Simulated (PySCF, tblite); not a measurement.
# C₃H₁₀GeSi₂: geometry, infrared bands and NMR shifts

What infrared bands and NMR shifts should C₃H₁₀GeSi₂ (`C=[C]1[SiH2][SiH2][CH2][GeH2]1`) show?

The runs use tblite 0.8.0 and PySCF 2.14.0, with density-fitted response routines of our own; the level of theory stands in each step. All values are computed, except where a source is named. Atoms are numbered from 0 throughout.

**1. The molecule as given**

16 atoms, charge 0, multiplicity 1; geometry from: force field or distance geometry start.

Bonds of the start (Å): C0–C1 1.35, C1–Si2 1.82, Si2–Si3 2.23, Si3–C4 1.88, C4–Ge5 1.95, Ge5–C1 1.92, C0–H6 1.08, C0–H7 1.09, Si2–H8 1.47, Si2–H9 1.47, Si3–H10 1.47, Si3–H11 1.46, C4–H12 1.11, C4–H13 1.11, Ge5–H14 1.54, Ge5–H15 1.56.

**2. Relaxing the molecule with GFN2-xTB**

The job: settings as JSON, then the geometry in Å.

```
{"job": {"kind": "relax", "xc": "GFN2-xTB", "basis": "xTB"}, "charge": 0, "multiplicity": 1}
C      2.570400    -0.252300     0.030100
C      1.235000    -0.071400     0.011500
Si     0.468800     1.580700     0.111000
Si    -1.678600     1.048500    -0.200900
C     -1.756400    -0.791900     0.196200
Ge     0.013600    -1.554900    -0.097300
H      2.986300    -1.243700    -0.028200
H      3.239500     0.606000     0.098600
H      0.941800     2.447100    -0.979200
H      0.677700     2.179800     1.437000
H     -2.569200     1.806600     0.690900
H     -2.030100     1.250600    -1.602900
H     -2.042600    -0.922800     1.263100
H     -2.496500    -1.291000    -0.465400
H      0.112000    -2.187400    -1.499600
H      0.320500    -2.594700     1.023700
```

The run is started by

```bash
OMP_NUM_THREADS=1 python probes_run.py task.json out
```

This one command runs all jobs of the session in turn.

Log:

```text
step      E/eV     max force
  0    -457.50111    2.456
  1    -457.60244    1.837
  2    -457.64988    0.397
  3    -457.67645    0.364
  4    -457.72482    0.685
  5    -457.74744    0.649
  6    -457.77214    0.295
  7    -457.78396    0.265
  8    -457.79454    0.292
  9    -457.80178    0.323
 10    -457.80732    0.201
 11    -457.81094    0.172
 12    -457.81306    0.130
 13    -457.81442    0.094
 14    -457.81551    0.104
 15    -457.81637    0.083
 16    -457.81707    0.065
 17    -457.81758    0.056
 18    -457.81792    0.043
 19    -457.81816    0.041
 20    -457.81833    0.038
 21    -457.81845    0.027
 22    -457.81854    0.023
 23    -457.81861    0.022
 24    -457.81869    0.026
 25    -457.81875    0.023
 26    -457.81882    0.033
 27    -457.81890    0.031
 28    -457.81897    0.021
 29    -457.81903    0.018
 30    -457.81908    0.020
 31    -457.81914    0.031
 32    -457.81921    0.031
 33    -457.81929    0.026
 34    -457.81938    0.026
 35    -457.81945    0.022
 36    -457.81952    0.019
 37    -457.81961    0.030
 38    -457.81975    0.035
 39    -457.81994    0.054
 40    -457.82015    0.055
 41    -457.82032    0.032
 42    -457.82044    0.026
 43    -457.82056    0.028
 44    -457.82077    0.058
 45    -457.82109    0.079
 46    -457.82145    0.072
 47    -457.82172    0.040
 48    -457.82194    0.030
 49    -457.82217    0.049
 50    -457.82253    0.070
 51    -457.82301    0.079
 52    -457.82349    0.055
 53    -457.82387    0.042
 54    -457.82421    0.054
 55    -457.82457    0.049
 56    -457.82493    0.043
 57    -457.82520    0.035
 58    -457.82533    0.077
 59    -457.82563    0.041
 60    -457.82592    0.035
 61    -457.82623    0.049
 62    -457.82652    0.046
 63    -457.82672    0.030
 64    -457.82684    0.023
 65    -457.82693    0.026
 66    -457.82703    0.023
 67    -457.82713    0.022
 68    -457.82725    0.018
 69    -457.82737    0.023
 70    -457.82745    0.022
 71    -457.82751    0.025
 72    -457.82759    0.023
 73    -457.82769    0.034
 74    -457.82781    0.037
 75    -457.82790    0.024
 76    -457.82794    0.014
 77    -457.82797    0.014
 78    -457.82802    0.024
 79    -457.82809    0.036
 80    -457.82819    0.038
 81    -457.82831    0.035
 82    -457.82843    0.039
 83    -457.82857    0.033
 84    -457.82876    0.052
 85    -457.82900    0.057
 86    -457.82922    0.040
 87    -457.82940    0.053
 88    -457.82959    0.050
 89    -457.82986    0.065
 90    -457.83027    0.082
 91    -457.83076    0.055
 92    -457.83107    0.035
 93    -457.83124    0.034
 94    -457.83148    0.058
 95    -457.83192    0.083
 96    -457.83264    0.084
 97    -457.83330    0.076
 98    -457.83378    0.070
 99    -457.83415    0.073
100    -457.83464    0.054
101    -457.83549    0.047
102    -457.83588    0.042
103    -457.83620    0.043
104    -457.83651    0.052
105    -457.83704    0.066
106    -457.83784    0.073
107    -457.83834    0.043
108    -457.83851    0.054
109    -457.83869    0.032
110    -457.83881    0.026
111    -457.83907    0.028
112    -457.83921    0.026
113    -457.83935    0.019
114    -457.83941    0.013
115    -457.83945    0.012
116    -457.83948    0.017
117    -457.83951    0.021
118    -457.83955    0.015
119    -457.83959    0.013
120    -457.83961    0.011
121    -457.83962    0.007
```

Step by step: (not every step is listed)

| step | energy from step 0 (eV) | largest force (eV/Å) |
| --- | --- | --- |
| 0 | 0.0000 | 2.4558 |
| 1 | -0.1013 | 1.8365 |
| 2 | -0.1488 | 0.3967 |
| 3 | -0.1753 | 0.3639 |
| 4 | -0.2237 | 0.6853 |
| 5 | -0.2463 | 0.6489 |
| 6 | -0.2710 | 0.2946 |
| 7 | -0.2828 | 0.2655 |
| 8 | -0.2934 | 0.2916 |
| 18 | -0.3168 | 0.0433 |
| 28 | -0.3179 | 0.0209 |
| 38 | -0.3186 | 0.0349 |
| 48 | -0.3208 | 0.0298 |
| 58 | -0.3242 | 0.0767 |
| 68 | -0.3261 | 0.0185 |
| 78 | -0.3269 | 0.0242 |
| 88 | -0.3285 | 0.0504 |
| 98 | -0.3327 | 0.0696 |
| 108 | -0.3374 | 0.0543 |
| 116 | -0.3384 | 0.0175 |
| 117 | -0.3384 | 0.0212 |
| 118 | -0.3384 | 0.0147 |
| 119 | -0.3385 | 0.0132 |
| 120 | -0.3385 | 0.0107 |
| 121 | -0.3385 | 0.0068 |

Close pairs (by a distance rule), those that changed most:

| bond | before (Å) | after (Å) | change (Å) |
| --- | --- | --- | --- |
| Si2–Si3 | 2.234 | 2.321 | +0.087 |
| C1–Si2 | 1.824 | 1.900 | +0.076 |
| Ge5–H15 | 1.559 | 1.515 | -0.044 |
| C1–Ge5 | 1.925 | 1.967 | +0.042 |
| Si3–C4 | 1.884 | 1.916 | +0.032 |
| Ge5–H14 | 1.541 | 1.511 | -0.030 |
| C4–Ge5 | 1.950 | 1.978 | +0.028 |
| C4–H13 | 1.111 | 1.088 | -0.023 |

The end geometry stands in the next job.

**3. Infrared spectrum with GFN2-xTB**

The job: settings as JSON, then the geometry in Å.

```
{"job": {"kind": "ir", "xc": "GFN2-xTB", "basis": "xTB"}, "charge": 0, "multiplicity": 1}
C      2.525510    -0.279390     0.473988
C      1.292271    -0.073067     0.032752
Si     0.495898     1.639696    -0.171619
Si    -1.752376     1.064592    -0.114744
C     -1.710424    -0.814355     0.257969
Ge     0.028751    -1.530025    -0.353979
H      2.931303    -1.273725     0.608119
H      3.193958     0.533775     0.721031
H      0.948196     2.205116    -1.452430
H      0.996170     2.526134     0.888603
H     -2.585627     1.715694     0.907041
H     -2.445367     1.251904    -1.398372
H     -1.797018    -0.974461     1.332721
H     -2.543997    -1.338785    -0.203825
H     -0.024403    -1.810421    -1.838100
H      0.439556    -2.833738     0.299435
```

Log:

```text
mode    cm-1     km/mol
  1      41.1      0.08
  2      84.0      0.14
  3     188.0      0.34
  4     224.9      2.57
  5     250.4      1.95
  6     301.8      1.22
  7     337.7     28.26
  8     397.0     44.13
  9     433.3      1.76
 10     442.5     12.51
 11     460.7     14.75
 12     507.1      4.15
 13     530.2     11.41
 14     564.9     15.72
 15     571.6     34.02
 16     597.8     67.80
 17     672.2    479.08
 18     673.5     28.88
 19     686.4    201.44
 20     715.2    208.81
 21     743.5    419.53
 22     749.2     32.36
 23     781.3    126.84
 24     806.3    239.23
 25     840.9    152.89
 26     920.8     23.87
 27     980.2      2.44
 28    1084.3     48.00
 29    1089.9      6.09
 30    1420.6      2.67
 31    1445.3      0.09
 32    1649.8     27.00
 33    1864.9    401.15
 34    1944.1    476.44
 35    2165.2     26.13
 36    2180.6    324.31
 37    2186.6    287.25
 38    2190.9    720.21
 39    2965.8     34.75
 40    2989.5     24.03
 41    3028.5     49.14
 42    3050.1     47.38
```

Which atoms move in the most intense modes:

| cm⁻¹ | km/mol | atoms |
| --- | --- | --- |
| 672 | 479.1 | C4 19 %, H15 17 %, H10 15 %, H8 11 % |
| 744 | 419.5 | C4 35 %, Si3 22 %, H14 11 % |
| 806 | 239.2 | H10 24 %, H11 23 %, H8 21 %, H9 21 % |
| 1865 | 401.1 | H15 73 %, H14 26 % |
| 1944 | 476.4 | H14 72 %, H15 26 % |
| 2181 | 324.3 | H8 40 %, H11 36 %, H9 21 % |
| 2187 | 287.2 | H10 73 %, H11 17 % |
| 2191 | 720.2 | H9 64 %, H11 25 % |

**4. NMR shieldings: PBE0/pcSseg-1**

Same as in step 3 but for these lines:

```diff
@@ -1,2 +1,2 @@
-{"job": {"kind": "ir", "xc": "GFN2-xTB", "basis": "xTB"}, "charge": 0, "multiplicity": 1}
+{"job": {"kind": "nmr", "xc": "PBE0", "basis": "pcSseg-1"}, "charge": 0, "multiplicity": 1}
 C      2.525510    -0.279390     0.473988
```

With the program's defaults for keys left out, this is: GIAO PBE0/pcSseg-1 NMR shielding, non-relativistic, gas phase.

Log:

```text
coarse grid: 60504 points
cycle   1  E = -2775.3085595843  dE = -3.056e-01  |g| = 9.266e-01  |ddm| = 3.764e+00
cycle   2  E = -2775.2609156554  dE =  4.764e-02  |g| = 9.829e-01  |ddm| = 1.080e+00
cycle   3  E = -2775.3869652838  dE = -1.260e-01  |g| = 1.110e-01  |ddm| = 7.424e-01
cycle   4  E = -2775.3891878496  dE = -2.223e-03  |g| = 5.855e-02  |ddm| = 1.458e-01
cycle   5  E = -2775.3899951667  dE = -8.073e-04  |g| = 1.194e-02  |ddm| = 5.853e-02
cycle   6  E = -2775.3900333222  dE = -3.816e-05  |g| = 3.153e-03  |ddm| = 1.335e-02
cycle   7  E = -2775.3900354457  dE = -2.123e-06  |g| = 7.432e-04  |ddm| = 3.053e-03
final grid: 124240 points
cycle   8  E = -2775.3900411530  dE =  4.264e-08  |g| = 9.617e-04  |ddm| = 2.460e-03
cycle   9  E = -2775.3900409555  dE =  1.975e-07  |g| = 1.345e-03  |ddm| = 2.337e-03
cycle  10  E = -2775.3900413795  dE = -4.240e-07  |g| = 1.005e-04  |ddm| = 1.313e-03
cycle  11  E = -2775.3900413823  dE = -2.758e-09  |g| = 3.346e-05  |ddm| = 1.384e-04
cycle  12  E = -2775.3900413825  dE = -2.424e-10  |g| = 5.400e-06  |ddm| = 2.817e-05
converged SCF energy = -2775.3900413825

GIAO shielding tensors (ppm)
atom      isotropic    diamagn.    paramagn.     s11        s22        s33       span
  0 C       33.779     250.351    -216.571    -86.304     34.594    153.048    239.351
  1 C       35.135     266.686    -231.551    -63.105     -2.792    171.302    234.406
  2 Si     429.240     881.352    -452.111    381.349    427.921    478.451     97.102
  3 Si     419.544     879.748    -460.204    371.461    413.365    473.806    102.345
  4 C      198.515     255.094     -56.579    189.857    197.945    207.742     17.885
  5 Ge    1446.877    2755.886   -1309.009   1282.310   1477.276   1581.045    298.735
  6 H       24.642      30.436      -5.793     20.915     22.555     30.458      9.543
  7 H       24.692      29.831      -5.139     21.236     23.062     29.777      8.541
  8 H       27.351      28.946      -1.595     24.094     24.971     32.989      8.895
  9 H       27.522      29.488      -1.966     23.919     25.380     33.266      9.347
 10 H       27.394      28.564      -1.170     23.387     24.970     33.825     10.438
 11 H       27.493      28.894      -1.401     23.702     25.240     33.536      9.833
 12 H       31.559      31.409       0.151     25.557     28.632     40.488     14.931
 13 H       31.356      29.886       1.470     25.197     27.832     41.040     15.842
 14 H       27.308      29.981      -2.673     21.441     21.858     38.625     17.184
 15 H       27.135      29.985      -2.849     20.689     21.719     38.998     18.308
```

Run time: 77 s. Hardware: 1 thread of Intel Xeon at 2.50GHz, shared host; peak memory 0.8 GiB.

Shifts follow as δ = σ(reference) − σ, with reference shieldings (ppm) from runs at the same level and on the same kind of geometry: 1H TMS 31.72, 13C TMS 186.9, 29Si TMS 349.2, 73Ge GeMe4 1331. The references are single molecules in the gas phase. Atoms listed in one row are averaged.

| atoms | environment | σ (ppm) | δ (ppm) |
| --- | --- | --- | --- |
| C0 | terminal =CH2 carbon | 33.8 | 153.1 |
| C1 | fully substituted alkene carbon | 35.1 | 151.8 |
| C4 | sp3 CH2 bonded to Ge and Si | 198.5 | -11.6 |
| H6 | hydrogen on a terminal =CH2 carbon | 24.64 | 7.07 |
| H7 | hydrogen on a terminal =CH2 carbon | 24.69 | 7.03 |
| H14, H15 | hydrogen on a germanium bonded to 2 C, in a 5-membered ring | 27.22 | 4.50 |
| H8, H9 | hydrogen on a silicon bonded to C, Si, in a 5-membered ring | 27.44 | 4.28 |
| H10, H11 | hydrogen on a silicon bonded to C, Si, in a 5-membered ring | 27.44 | 4.27 |
| H12, H13 | hydrogen on an sp3 CH2 bonded to Ge and Si | 31.46 | 0.26 |
| Si3 | silicon bonded to C, Si, 2 H, in a 5-membered ring | 419.5 | -70.4 |
| Si2 | silicon bonded to C, Si, 2 H, in a 5-membered ring | 429.2 | -80.1 |
| Ge5 | germanium bonded to 2 C, 2 H, in a 5-membered ring | 1447 | -116 |

The run also stored atomic charges by several schemes (e):

| atoms | Mulliken | IAO | Hirshfeld | ESP fit |
| --- | --- | --- | --- | --- |
| C0 | -0.06 | -0.26 | -0.08 | -0.41 |
| C1 | -0.80 | -0.48 | -0.17 | -0.10 |
| Si2 | 0.43 | 0.43 | 0.23 | 0.19 |
| Si3 | 0.33 | 0.45 | 0.24 | 0.29 |
| C4 | -0.77 | -0.77 | -0.24 | -0.43 |
| Ge5 | 0.51 | 0.62 | 0.32 | 0.32 |

Mayer bond orders: C0–C1 1.99, C1–Si2 0.83, Si2–Si3 0.92, Si3–C4 0.88, C4–Ge5 0.97, Ge5–C1 0.85.

Ring of atoms C1, Si2, Si3, C4, Ge5: NICS(0) -1.9, NICS(1) -2.4, NICS(1)zz 1.6 ppm (means of both faces).

**5. What came out**

| quantity | value |
| --- | --- |
| strongest single infrared mode (GFN2-xTB) | 2191 cm⁻¹, 720 km/mol |
| zero-point energy (GFN2-xTB) | 65.4 kcal/mol |
| 13C shifts against TMS (PBE0/pcSseg-1) | 153.1, 151.8, -11.6 ppm |
| 1H shifts against TMS (PBE0/pcSseg-1, means over atoms taken as alike) | 7.07, 7.03, 4.50, 4.28, 4.27, 0.26 ppm |
| 29Si shifts against TMS (PBE0/pcSseg-1) | -70.4, -80.1 ppm |
| 73Ge shifts against GeMe4 (PBE0/pcSseg-1) | -116 ppm |

What this shows: The optimisation took 121 steps and gained 0.339 eV; among the close pairs (by a distance rule), Si2–Si3 changed most, from 2.234 to 2.321 Å. All 42 modes are real, so the xTB geometry is a minimum. The strongest single mode, at 2191 cm⁻¹, moves mainly H9. GFN2-xTB is a fitted tight-binding method: band positions and strengths are rough. Its intensities can rank the bands wrongly. C0 (terminal =CH2 carbon) lies farthest downfield among carbon, at 153.1 ppm; as expected for a trigonal carbon in a double bond. At PBE0/pcSseg-1: The widest tensor belongs to Ge5: span 299 ppm, with a paramagnetic part of -1309 ppm. Spin-orbit coupling is left out, which matters for shieldings and couplings at and beside the heavy atoms.
